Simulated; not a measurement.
# Tm(OMe)3 (C₃H₉O₃Tm): one state, many levels

The task here is to estimate one member of a computed series from the others.

Computed with an electronic-structure code, Gaussian basis. Level: as each input shows.

The runs, in order: PBE-D4/def2-TZVP, r2SCAN-D4/def2-TZVP, CAM-B3LYP-D4/def2-TZVP, BLYP-D4/def2-TZVP, PBE-D4/def2-SVP, PBE0-D4/def2-SVP, MP2/def2-TZVP, RPA/def2-TZVP.

## The geometry

The geometry is that of the triplet, from an earlier relaxation (r2SCAN-D4/def2-SVP).

16 atoms, charge 0, spin multiplicity 3.

Atoms are counted from 1 here; the program's logs count them from 0.

Bond lengths: Tm1–O2 1.998 Å, Tm1–O7 1.998 Å, Tm1–O12 1.998 Å, O2–C3 1.384 Å, C3–H4 1.109 Å, C3–H5 1.109 Å, C3–H6 1.110 Å, O7–C8 1.383 Å, C8–H9 1.109 Å, C8–H10 1.109 Å, C8–H11 1.110 Å, O12–C13 1.384 Å, C13–H14 1.109 Å, C13–H15 1.109 Å, C13–H16 1.109 Å. Angles: O2–Tm1–O7 119.9°, O2–Tm1–O12 120.0°, O7–Tm1–O12 120.0°, Tm1–O2–C3 179.3°, O2–C3–H4 112.0°, O2–C3–H5 111.9°, O2–C3–H6 111.9°, H4–C3–H5 106.9°, H4–C3–H6 106.9°, H5–C3–H6 106.8°, Tm1–O7–C8 179.3°, O7–C8–H9 111.9°, O7–C8–H10 112.0°, O7–C8–H11 112.1°, H9–C8–H10 106.8°, H9–C8–H11 106.8°, H10–C8–H11 107.0°, Tm1–O12–C13 179.5° and more.

Coordinates:

| atom | x (Å) | y (Å) | z (Å) |
| --- | --- | --- | --- |
| Tm1 | 0.01111 | -0.02443 | -0.03361 |
| O2 | 1.90130 | 0.26154 | 0.54570 |
| C3 | 3.20753 | 0.47538 | 0.94887 |
| H4 | 3.69813 | 1.27822 | 0.36113 |
| H5 | 3.83093 | -0.43513 | 0.83426 |
| H6 | 3.26790 | 0.77319 | 2.01596 |
| O7 | -0.87868 | 1.30780 | -1.22728 |
| C8 | -1.50236 | 2.23767 | -2.03985 |
| H9 | -1.30655 | 2.04439 | -3.11464 |
| H10 | -1.15477 | 3.27056 | -1.83214 |
| H11 | -2.60403 | 2.23382 | -1.90802 |
| O12 | -1.00752 | -1.61022 | 0.62869 |
| C13 | -1.70778 | -2.70690 | 1.09925 |
| H14 | -1.03171 | -3.50067 | 1.47804 |
| H15 | -2.33626 | -3.16801 | 0.30982 |
| H16 | -2.38726 | -2.43720 | 1.93383 |

Tm takes a core potential in the def2 sets. No spin-orbit coupling is included.

PBE0-D4/def2-TZVP was run before; its log isn't repeated, and its numbers join the tables.

Set-up of the first run:

start.molden holds the orbitals of an earlier run on this state, given as this run's starting guess.

in.yaml

```yaml
crystal:
  periodic: [false, false, false]
  atoms:
    - {symbol: Tm, position_ang: [0.011106, -0.024435, -0.033605]}
    - {symbol: O, position_ang: [1.901298, 0.261540, 0.545696]}
    - {symbol: C, position_ang: [3.207533, 0.475380, 0.948872]}
    - {symbol: H, position_ang: [3.698134, 1.278217, 0.361126]}
    - {symbol: H, position_ang: [3.830928, -0.435128, 0.834258]}
    - {symbol: H, position_ang: [3.267899, 0.773186, 2.015958]}
    - {symbol: O, position_ang: [-0.878684, 1.307797, -1.227278]}
    - {symbol: C, position_ang: [-1.502361, 2.237669, -2.039850]}
    - {symbol: H, position_ang: [-1.306551, 2.044390, -3.114643]}
    - {symbol: H, position_ang: [-1.154773, 3.270557, -1.832139]}
    - {symbol: H, position_ang: [-2.604025, 2.233816, -1.908019]}
    - {symbol: O, position_ang: [-1.007516, -1.610217, 0.628690]}
    - {symbol: C, position_ang: [-1.707778, -2.706904, 1.099249]}
    - {symbol: H, position_ang: [-1.031706, -3.500669, 1.478039]}
    - {symbol: H, position_ang: [-2.336261, -3.168006, 0.309818]}
    - {symbol: H, position_ang: [-2.387264, -2.437203, 1.933829]}
basis:
  gaussian: {orbitals: def2-TZVP, initial_orbitals: start.molden}
magnetization: {spin_polarized: true, initial_magnetization: 2}
hamiltonian: {xc: pbe, dispersion: d4}
scf: {omitted_lower_state_checks: [starts]}
output: {orbitals: {seedname: orbitals}}
```

On the command line:

```
$ dft run in.yaml --threads 4 --pin off --events-out ev --progress --plain --max-ram 6963MiB
```

Among the steps run: PBE-D4/def2-TZVP; r2SCAN-D4/def2-TZVP; CAM-B3LYP-D4/def2-TZVP; BLYP-D4/def2-TZVP; PBE-D4/def2-SVP; PBE0-D4/def2-SVP; MP2/def2-TZVP; RPA/def2-TZVP.

One table of the session follows, with a row left open; its other results are not shown here.

| level | HOMO (eV) | LUMO (eV) | gap (eV) |
| --- | --- | --- | --- |
| PBE-D4/def2-SVP | -4.88 | -4.15 | 0.73 |
| PBE-D4/def2-TZVP | -5.15 | -4.42 | 0.73 |
| BLYP-D4/def2-TZVP | -5.22 | -4.23 | 0.99 |
| r2SCAN-D4/def2-TZVP | -5.73 | -3.53 | 2.20 |
| PBE0-D4/def2-SVP | ? | ? | ? |
| PBE0-D4/def2-TZVP | -7.10 | -1.51 | 5.59 |
| CAM-B3LYP-D4/def2-TZVP | -8.52 | -0.72 | 7.80 |

**Question.** Estimate the row for PBE0-D4/def2-SVP.

**Answer.** HOMO (eV): -6.89; LUMO (eV): -1.29; gap (eV): 5.59. In the column «HOMO (eV)» it lies between PBE0-D4/def2-TZVP (-7.10) and r2SCAN-D4/def2-TZVP (-5.73).

Timing: 9 timed runs behind this (inputs of 16 atoms) needed 23 s to 8.8 min of wall time each (median 61 s), on 4 threads of Arm Neoverse V2. Among them: PBE-D4/def2-SVP single point, 23 s; PBE-D4/def2-TZVP single point, 36 s; BLYP-D4/def2-TZVP single point, 45 s; r2SCAN-D4/def2-TZVP single point, 4.5 min; MP2/def2-TZVP single point, 4.9 min; PBE0-D4/def2-TZVP single point, 8.8 min. This isn't a like-for-like benchmark. The hosts were shared, so the times are rough. The program was a development build.
